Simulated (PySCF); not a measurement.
# C7H9FO: runs on many settings

Which settings matter for C7H9FO (`C#C[C@]1(CF)CCOC1`)?

Programs: PySCF 2.14.0, with density-fitted response routines of our own. Each step states its level of theory. These are calculated values for one molecule, in the gas phase or a continuum, unless marked as measured. Atoms are numbered from 0 throughout.

## 1. Starting geometry

18 atoms, charge 0, multiplicity 1; geometry from: GFN2-xTB.

Bonds of the start (Å): C0–C1 1.20, C1–C2 1.45, C2–C3 1.53, C3–F4 1.37, C2–C5 1.55, C5–C6 1.54, C6–O7 1.41, O7–C8 1.40, C8–C2 1.55, C0–H9 1.05, C3–H10 1.10, C3–H11 1.10, C5–H12 1.09, C5–H13 1.09, C6–H14 1.10, C6–H15 1.09, C8–H16 1.09, C8–H17 1.10.

## 2. TDDFT and polarisability: PBE0/def2-SVPD in dimethylsulfoxide

Job settings and geometry (Å):

```
{"job": {"kind": "uv", "xc": "PBE0", "basis": "def2-SVPD", "solvent": "dimethylsulfoxide", "nstates": 25, "ntriplets": 2, "tda": true}, "charge": 0, "multiplicity": 1}
C      2.615234     1.320845    -0.259647
C      1.602524     0.684285    -0.239399
C      0.380470    -0.094295    -0.226804
C      0.703805    -1.593372    -0.286070
F      1.274612    -1.932059    -1.486628
C     -0.591612     0.301494    -1.363146
C     -1.949298     0.454307    -0.650035
O     -1.796159    -0.099627     0.642286
C     -0.477076     0.177619     1.032632
H      3.502045     1.880030    -0.280331
H      1.418683    -1.873168     0.494963
H     -0.216224    -2.179927    -0.191361
H     -0.283144     1.234667    -1.831842
H     -0.617769    -0.472658    -2.127960
H     -2.220724     1.516367    -0.568206
H     -2.761385    -0.081759    -1.142155
H     -0.224879    -0.467110     1.875035
H     -0.367861     1.230680     1.332252
```

With the program's defaults for keys left out, this is: TDA PBE0/def2-SVPD, vertical, IEF-PCM dimethylsulfoxide (non-equilibrium linear response), core orbitals frozen in the response.

The run is started by

```console
$ OMP_NUM_THREADS=1 python probes_run.py task.json out
```

The driver reads the jobs from task.json and runs them one after another.

Standard output:

```text
coarse grid: 15360 points
cycle   1  E = -446.1873324754  dE =  1.242e+00  |g| = 6.495e-01  |ddm| = 1.741e+01
cycle   2  E = -446.1214661674  dE =  6.587e-02  |g| = 9.031e-01  |ddm| = 3.445e+00
cycle   3  E = -446.2676392943  dE = -1.462e-01  |g| = 1.057e-01  |ddm| = 1.679e+00
cycle   4  E = -446.2695714556  dE = -1.932e-03  |g| = 4.980e-02  |ddm| = 3.631e-01
cycle   5  E = -446.2701000753  dE = -5.286e-04  |g| = 2.004e-02  |ddm| = 1.456e-01
cycle   6  E = -446.2701932896  dE = -9.321e-05  |g| = 4.068e-03  |ddm| = 5.753e-02
cycle   7  E = -446.2701969981  dE = -3.709e-06  |g| = 1.160e-03  |ddm| = 1.491e-02
final grid: 149616 points
cycle   8  E = -446.3439557083  dE = -5.760e-05  |g| = 1.130e-02  |ddm| = 3.275e-01
cycle   9  E = -446.3439297635  dE =  2.594e-05  |g| = 1.647e-02  |ddm| = 6.682e-02
cycle  10  E = -446.3439816105  dE = -5.185e-05  |g| = 1.465e-03  |ddm| = 3.171e-02
cycle  11  E = -446.3439820576  dE = -4.471e-07  |g| = 4.312e-04  |ddm| = 5.323e-03
cycle  12  E = -446.3439820902  dE = -3.260e-08  |g| = 2.300e-04  |ddm| = 1.452e-03
cycle  13  E = -446.3439821031  dE = -1.288e-08  |g| = 4.075e-05  |ddm| = 6.054e-04
cycle  14  E = -446.3439821034  dE = -3.721e-10  |g| = 1.248e-05  |ddm| = 1.863e-04
converged SCF energy = -446.3439821034

Static polarisability (au): isotropic 109.761, principal 98.597 101.406 129.281

Singlet excitations
state   eV       nm        f      main configurations
  1   6.8067    182.2   0.00044   H-1->L+1 0.46, H-2->L+2 0.17, H->L+2 0.08
  2   7.0298    176.4   0.01153   H-2->L+2 0.35, H-1->L+1 0.20, H->L+2 0.14
  3   7.0381    176.2   0.00316   H-1->L+2 0.31, H-2->L+1 0.31, H->L+1 0.14
  4   7.2131    171.9   0.00860   H->L 0.68, H->L+3 0.13
  5   7.5683    163.8   0.02643   H->L+1 0.59, H-1->L 0.08, H-2->L 0.08
  6   7.6111    162.9   0.06238   H-1->L 0.45, H->L+3 0.22, H->L+1 0.10
  7   7.7118    160.8   0.06529   H-2->L 0.38, H-1->L 0.18, H->L+3 0.13
  8   7.7625    159.7   0.01568   H->L+2 0.57, H-1->L+2 0.14, H-2->L+2 0.10
  9   7.9265    156.4   0.01850   H->L+3 0.42, H-2->L 0.21, H-1->L 0.08
 10   8.1120    152.8   0.03053   H->L+4 0.88
 11   8.2062    151.1   0.01675   H-1->L+3 0.74
 12   8.2546    150.2   0.02414   H->L+5 0.89
 13   8.3369    148.7   0.02228   H-2->L+3 0.73, H-1->L+3 0.09, H-2->L 0.08
 14   8.4395    146.9   0.00616   H-1->L+4 0.85, H-1->L+1 0.08
 15   8.5155    145.6   0.06453   H-2->L+4 0.70, H-2->L+1 0.15
 16   8.6238    143.8   0.00870   H->L+6 0.55, H->L+7 0.25
 17   8.7843    141.1   0.00412   H-1->L+5 0.80
 18   8.8743    139.7   0.01121   H-2->L+5 0.75
 19   8.9465    138.6   0.04129   H->L+7 0.32, H->L+6 0.20, H->L+8 0.12
 20   9.0033    137.7   0.01134   H->L+8 0.56, H-1->L+6 0.14
 21   9.0359    137.2   0.25147   H-3->L+1 0.47, H-2->L+4 0.09
 22   9.0869    136.4   0.01133   H-1->L+6 0.35, H->L+7 0.19, H->L+9 0.11
 23   9.1093    136.1   0.02947   H-3->L 0.65
 24   9.1322    135.8   0.00663   H-2->L+6 0.38, H->L+9 0.14, H-3->L 0.13
 25   9.2120    134.6   0.05622   H->L+9 0.37, H-2->L+6 0.17, H->L+10 0.10

Triplet excitations (Tamm-Dancoff, eV): 5.5050 6.0456
```

It took 54 s on 1 thread of Arm Neoverse V2, shared host; peak memory 1.1 GiB.

Frontier orbitals and where they lie:

```csv
orbital,eV,atoms
HOMO−3,-9.51,"C5 15 %, C3 13 %, F4 12 %"
HOMO−2,-8.12,"C0 35 %, C1 33 %, O7 7 %"
HOMO−1,-8.02,"C0 35 %, C1 32 %, C5 6 %"
HOMO,-7.65,"O7 48 %, C8 8 %, C6 8 %"
LUMO,0.73,"C0 15 %, C1 10 %, C6 9 %"
LUMO+1,0.89,"C0 29 %, C1 23 %, C3 8 %"
LUMO+2,1.05,"C0 33 %, C1 29 %, H9 10 %"
```

With each of the 25 states as a Gaussian band of 0.4 eV half-width at 1/e, the curve within the window shown has maxima at 160 nm (ε 8,200), 137 nm (ε 17,000) L/(mol cm). Beyond the last state computed it falls off for lack of states. The curve at chosen wavelengths:

(nm, ε (L/mol/cm)): (130, 4824), (133, 11633), (136, 16775), (138, 16880), (141, 13326), (144, 9644), (147, 7856), (149, 7376), (152, 7186), (155, 7520), (158, 8062), (160, 8170), (163, 7516), (166, 5993), (169, 4225), (171, 3202), (174, 2066), (177, 1343), (180, 875), (182, 646), (185, 391), (188, 218), (191, 112), (193, 68), (196, 30), (199, 12)

Further results of this job:

```csv
property,computed
dipole moment (D),1.40
polarisability (Å³),16.26
HOMO–LUMO gap (eV),8.38
−ε(HOMO) (eV),7.65
```

## 3. TDDFT and polarisability: PBE0/3-21G

Same as in step 2 but for these lines:

```diff
@@ -1,2 +1,2 @@
-{"job": {"kind": "uv", "xc": "PBE0", "basis": "def2-SVPD", "solvent": "dimethylsulfoxide", "nstates": 25, "ntriplets": 2, "tda": true}, "charge": 0, "multiplicity": 1}
+{"job": {"kind": "uv", "xc": "PBE0", "basis": "3-21G", "nstates": 25, "ntriplets": 0, "tda": false, "scf": {"conv": 1e-07}}, "charge": 0, "multiplicity": 1}
 C      2.615234     1.320845    -0.259647
```

With the program's defaults for keys left out, this is: TDDFT PBE0/3-21G, vertical, gas phase, core orbitals frozen in the response.

Standard output:

```text
final grid: 149616 points
cycle   1  E = -444.1101968832  dE =  1.218e+00  |g| = 6.591e-01  |ddm| = 4.560e+00
cycle   2  E = -444.0447379764  dE =  6.546e-02  |g| = 9.277e-01  |ddm| = 2.242e+00
cycle   3  E = -444.1911582048  dE = -1.464e-01  |g| = 9.886e-02  |ddm| = 1.433e+00
cycle   4  E = -444.1924876577  dE = -1.329e-03  |g| = 6.999e-02  |ddm| = 1.956e-01
cycle   5  E = -444.1936264513  dE = -1.139e-03  |g| = 1.708e-02  |ddm| = 7.285e-02
cycle   6  E = -444.1936956189  dE = -6.917e-05  |g| = 3.188e-03  |ddm| = 2.285e-02
cycle   7  E = -444.1936975978  dE = -1.979e-06  |g| = 7.748e-04  |ddm| = 4.297e-03
cycle   8  E = -444.1936977039  dE = -1.061e-07  |g| = 2.002e-04  |ddm| = 1.046e-03
cycle   9  E = -444.1936977124  dE = -8.435e-09  |g| = 3.030e-05  |ddm| = 2.669e-04
converged SCF energy = -444.1936977124

Static polarisability (au): isotropic 63.264, principal 51.716 55.934 82.142

Singlet excitations
state   eV       nm        f      main configurations
  1   7.0965    174.7   0.00014   H-1->L+1 0.35, H-2->L 0.33, H->L+1 0.14
  2   7.3911    167.7   0.01647   H->L 0.36, H-2->L+1 0.33, H-1->L 0.23
  3   7.4150    167.2   0.00335   H-2->L 0.49, H-1->L+1 0.23, H->L+1 0.18
  4   7.7064    160.9   0.01026   H->L 0.58, H-1->L 0.23, H-2->L+1 0.11
  5   7.9114    156.7   0.00159   H->L+1 0.65, H-1->L+1 0.27
  6   8.6252    143.7   0.01091   H->L+2 0.92
  7   9.2549    134.0   0.14950   H-4->L 0.36, H-3->L 0.13, H-1->L 0.11
  8   9.3696    132.3   0.01992   H->L+3 0.79
  9   9.3974    131.9   0.03619   H-3->L 0.70
 10   9.4436    131.3   0.01731   H-3->L+1 0.44, H-4->L+1 0.20, H-4->L 0.12
 11   9.5244    130.2   0.03078   H-5->L 0.29, H-3->L+1 0.24, H-1->L+2 0.24
 12   9.5656    129.6   0.02966   H-4->L+1 0.43, H-3->L+1 0.19, H-1->L+2 0.16
 13   9.6495    128.5   0.01469   H->L+4 0.50, H-1->L+2 0.23, H-5->L 0.14
 14   9.7074    127.7   0.00930   H-2->L+2 0.82
 15   9.7153    127.6   0.02901   H-5->L 0.36, H->L+4 0.23, H-1->L+2 0.11
 16   9.8106    126.4   0.01403   H-5->L+1 0.71
 17  10.0077    123.9   0.01132   H->L+5 0.78
 18  10.1810    121.8   0.00083   H-1->L+3 0.70, H->L+7 0.12
 19  10.2650    120.8   0.00810   H-2->L+3 0.37, H-2->L+4 0.29, H-1->L+3 0.11
 20  10.3095    120.3   0.02306   H-2->L+3 0.41, H-1->L+4 0.16, H-2->L+4 0.16
 21  10.3433    119.9   0.03074   H-1->L+4 0.66, H-2->L+4 0.14
 22  10.3661    119.6   0.04623   H->L+7 0.45, H-2->L+4 0.16, H-1->L+4 0.11
 23  10.5662    117.3   0.16264   H->L+6 0.32, H-1->L+6 0.10
 24  10.6006    117.0   0.25396   H->L+6 0.17, H-1->L+6 0.10, H-7->L 0.10
 25  10.7251    115.6   0.00658   H-6->L 0.41, H-3->L+2 0.22, H-4->L+2 0.11
```

It took 20 s on 1 thread of Arm Neoverse V2, shared host.

This run: HOMO -7.13 eV, LUMO 1.59 eV; lowest singlet 7.10 eV.

## 4. Shielding tensors: PBE0/def2-SVP

Same as in step 3 but for these lines:

```diff
@@ -1,2 +1,2 @@
-{"job": {"kind": "uv", "xc": "PBE0", "basis": "3-21G", "nstates": 25, "ntriplets": 0, "tda": false, "scf": {"conv": 1e-07}}, "charge": 0, "multiplicity": 1}
+{"job": {"kind": "nmr", "xc": "PBE0", "basis": "def2-SVP", "pop": true}, "charge": 0, "multiplicity": 1}
 C      2.615234     1.320845    -0.259647
```

Method: GIAO PBE0/def2-SVP NMR shielding, non-relativistic, gas phase.

Standard output:

```text
coarse grid: 15360 points
cycle   1  E = -446.1321860538  dE =  1.278e+00  |g| = 7.078e-01  |ddm| = 4.660e+00
cycle   2  E = -446.0564899719  dE =  7.570e-02  |g| = 9.754e-01  |ddm| = 2.274e+00
cycle   3  E = -446.2254743103  dE = -1.690e-01  |g| = 1.225e-01  |ddm| = 1.534e+00
cycle   4  E = -446.2277048133  dE = -2.231e-03  |g| = 7.502e-02  |ddm| = 2.007e-01
cycle   5  E = -446.2289907541  dE = -1.286e-03  |g| = 2.226e-02  |ddm| = 7.784e-02
cycle   6  E = -446.2291099105  dE = -1.192e-04  |g| = 4.470e-03  |ddm| = 2.771e-02
cycle   7  E = -446.2291140328  dE = -4.122e-06  |g| = 1.506e-03  |ddm| = 5.914e-03
final grid: 149616 points
cycle   8  E = -446.3029207056  dE = -4.143e-05  |g| = 1.155e-02  |ddm| = 5.988e-02
cycle   9  E = -446.3028910813  dE =  2.962e-05  |g| = 1.708e-02  |ddm| = 3.296e-02
cycle  10  E = -446.3029479011  dE = -5.682e-05  |g| = 1.776e-03  |ddm| = 2.051e-02
cycle  11  E = -446.3029485552  dE = -6.541e-07  |g| = 6.355e-04  |ddm| = 2.167e-03
cycle  12  E = -446.3029486493  dE = -9.415e-08  |g| = 1.835e-04  |ddm| = 7.283e-04
cycle  13  E = -446.3029486572  dE = -7.867e-09  |g| = 3.607e-05  |ddm| = 2.289e-04
cycle  14  E = -446.3029486575  dE = -2.724e-10  |g| = 1.270e-05  |ddm| = 6.565e-05
converged SCF energy = -446.3029486575

GIAO shielding tensors (ppm)
atom      isotropic    diamagn.    paramagn.     s11        s22        s33       span
  0 C      124.907     263.153    -138.247     59.841     65.862    249.017    189.176
  1 C      112.197     253.396    -141.199     14.571     26.036    295.983    281.412
  2 C      153.700     253.317     -99.617    134.035    156.987    170.076     36.041
  3 C      108.990     241.855    -132.865     75.661     99.968    151.341     75.680
  4 F      427.011     468.935     -41.924    402.818    408.130    470.084     67.265
  5 C      160.274     250.030     -89.756    127.863    163.878    189.081     61.218
  6 C      128.716     245.089    -116.373     83.561    119.826    182.762     99.201
  7 O      282.474     395.371    -112.897    204.565    292.925    349.932    145.368
  8 C      121.013     246.283    -125.270     81.143    116.355    165.542     84.399
  9 H       30.426      35.921      -5.495     25.251     25.360     40.667     15.416
 10 H       27.298      29.192      -1.894     23.140     28.228     30.526      7.385
 11 H       27.615      30.181      -2.565     22.932     29.358     30.556      7.624
 12 H       29.801      30.807      -1.006     25.226     28.811     35.366     10.140
 13 H       29.297      30.588      -1.291     24.548     29.106     34.237      9.689
 14 H       28.010      28.745      -0.735     22.802     27.004     34.223     11.422
 15 H       27.768      28.182      -0.414     23.432     26.086     33.784     10.352
 16 H       28.257      30.724      -2.467     24.530     27.572     32.670      8.140
 17 H       28.304      30.966      -2.662     23.104     28.533     33.275     10.172
```

Wall time 21 s (1 thread of Arm Neoverse V2, shared host); peak memory 0.88 GiB.

Shifts follow as δ = σ(reference) − σ, with reference shieldings (ppm) from runs at the same level and on the same kind of geometry: ¹H TMS 31.81, ¹³C TMS 196.2, ¹⁹F CFCl3 208.9, ¹⁷O H2O 344.6. The references are single molecules in the gas phase, so shifts against H2O, NH3, PH3, H3PO4 or CFCl3 are not on the usual liquid scales and can be off by tens of ppm.

```
atoms                           environment  σ (ppm)  δ (ppm)
   C3                   sp3 CH2 bonded to F    109.0     87.2
   C1                         alkyne carbon    112.2     84.0
   C8                   sp3 CH2 bonded to O    121.0     75.1
   C0                terminal alkyne carbon    124.9     71.3
   C6                   sp3 CH2 bonded to O    128.7     67.4
   C2     propargylic quaternary sp3 carbon    153.7     42.5
   C5                     sp3 CH2 in a ring    160.3     35.9
  H10    hydrogen on an sp3 CH2 bonded to F    27.30     4.51
  H11    hydrogen on an sp3 CH2 bonded to F    27.62     4.19
  H15    hydrogen on an sp3 CH2 bonded to O    27.77     4.04
  H14    hydrogen on an sp3 CH2 bonded to O    28.01     3.80
  H16    hydrogen on an sp3 CH2 bonded to O    28.26     3.55
  H17    hydrogen on an sp3 CH2 bonded to O    28.30     3.50
  H13      hydrogen on an sp3 CH2 in a ring    29.30     2.51
  H12      hydrogen on an sp3 CH2 in a ring    29.80     2.00
   H9  hydrogen on a terminal alkyne carbon    30.43     1.38
   F4             fluorine on an sp3 carbon    427.0   -218.2
   O7                          ether oxygen    282.5     62.1
```

Charges from the same density, by scheme (e):

| atoms | Mulliken | IAO | Hirshfeld | ESP fit |
| --- | --- | --- | --- | --- |
| C0 | -0.49 | -0.24 | -0.12 | -0.22 |
| C1 | 0.47 | -0.03 | -0.04 | -0.43 |
| C2 | -0.58 | -0.02 | 0.02 | 0.63 |
| C3 | 0.37 | 0.05 | 0.03 | 0.11 |
| F4 | -0.27 | -0.32 | -0.11 | -0.24 |
| C5 | 0.06 | -0.28 | -0.07 | -0.22 |
| C6 | 0.19 | -0.06 | 0.01 | 0.03 |
| O7 | -0.41 | -0.39 | -0.14 | -0.36 |
| C8 | 0.32 | -0.05 | 0.01 | -0.05 |

Mayer bond orders: C0–C1 2.46, C1–C2 0.87, C2–C3 0.97, C3–F4 0.98, C2–C5 1.01, C5–C6 1.09, C6–O7 0.98, O7–C8 0.99, C8–C2 1.00.

Ring of atoms C2, C5, C6, O7, C8: NICS(0) -7.0, NICS(1) -3.3, NICS(1)zz -5.5 ppm (means of both faces). The ring holds saturated atoms, so no π current runs round it: these values come from its σ bonds, any local π bonds and neighbouring rings, and say nothing of aromaticity.

## 5. TDDFT and polarisability: PBE0/def2-SVPD in water

Same as in step 4 but for these lines:

```diff
@@ -1,2 +1,2 @@
-{"job": {"kind": "nmr", "xc": "PBE0", "basis": "def2-SVP", "pop": true}, "charge": 0, "multiplicity": 1}
+{"job": {"kind": "uv", "xc": "PBE0", "basis": "def2-SVPD", "solvent": "water", "nstates": 6, "ntriplets": 0, "tda": false, "grid": 3, "scf": {"damp": 0.2}}, "charge": 0, "multiplicity": 1}
 C      2.615234     1.320845    -0.259647
```

Method: TDDFT PBE0/def2-SVPD, vertical, IEF-PCM water (non-equilibrium linear response), core orbitals frozen in the response.

Standard output:

```text
damping 0.20 in the first 6 cycles
final grid: 215448 points
cycle   1  E = -446.2600981798  dE =  1.248e+00  |g| = 6.558e-01  |ddm| = 1.736e+01
cycle   2  E = -446.2765134298  dE = -1.642e-02  |g| = 6.116e-01  |ddm| = 2.753e+00
cycle   3  E = -446.2721875355  dE =  4.326e-03  |g| = 6.318e-01  |ddm| = 1.958e+00
cycle   4  E = -446.2516462020  dE =  2.054e-02  |g| = 6.999e-01  |ddm| = 1.967e+00
cycle   5  E = -446.2213866606  dE =  3.026e-02  |g| = 7.905e-01  |ddm| = 2.237e+00
cycle   6  E = -445.9272513401  dE =  2.941e-01  |g| = 1.415e+00  |ddm| = 3.761e+00
cycle   7  E = -445.1620589675  dE =  7.652e-01  |g| = 2.314e+00  |ddm| = 6.419e+00
cycle   8  E = -446.3368881028  dE = -1.175e+00  |g| = 1.790e-01  |ddm| = 4.923e+00
cycle   9  E = -446.3385985764  dE = -1.710e-03  |g| = 1.557e-01  |ddm| = 6.180e-01
cycle  10  E = -446.3441045395  dE = -5.506e-03  |g| = 1.097e-02  |ddm| = 2.693e-01
cycle  11  E = -446.3441291555  dE = -2.462e-05  |g| = 5.145e-03  |ddm| = 6.102e-02
cycle  12  E = -446.3441343407  dE = -5.185e-06  |g| = 1.181e-03  |ddm| = 1.026e-02
cycle  13  E = -446.3441346160  dE = -2.753e-07  |g| = 3.277e-04  |ddm| = 4.485e-03
cycle  14  E = -446.3441346377  dE = -2.169e-08  |g| = 1.085e-04  |ddm| = 1.138e-03
cycle  15  E = -446.3441346403  dE = -2.630e-09  |g| = 1.874e-05  |ddm| = 3.407e-04
cycle  16  E = -446.3441346404  dE = -9.209e-11  |g| = 3.573e-06  |ddm| = 1.185e-04
converged SCF energy = -446.3441346404

Static polarisability (au): isotropic 110.271, principal 99.094 101.927 129.794

Singlet excitations
state   eV       nm        f      main configurations
  1   6.7895    182.6   0.00036   H-1->L+1 0.46, H-2->L+2 0.17, H->L+2 0.08
  2   7.0272    176.4   0.01128   H-2->L+2 0.37, H-1->L+1 0.20, H->L+2 0.13
  3   7.0347    176.2   0.00209   H-2->L+1 0.32, H-1->L+2 0.32, H->L+1 0.13
  4   7.2115    171.9   0.00722   H->L 0.68, H->L+3 0.13
  5   7.5648    163.9   0.02280   H->L+1 0.63
  6   7.6120    162.9   0.05666   H-1->L 0.47, H->L+3 0.23
```

Run time: 68 s. Hardware: 1 thread of Arm Neoverse V2, shared host; peak memory 1.3 GiB.

In short: HOMO -7.65 eV, LUMO 0.73 eV; lowest singlet 6.79 eV.

(Continued in part 2 of 2.)
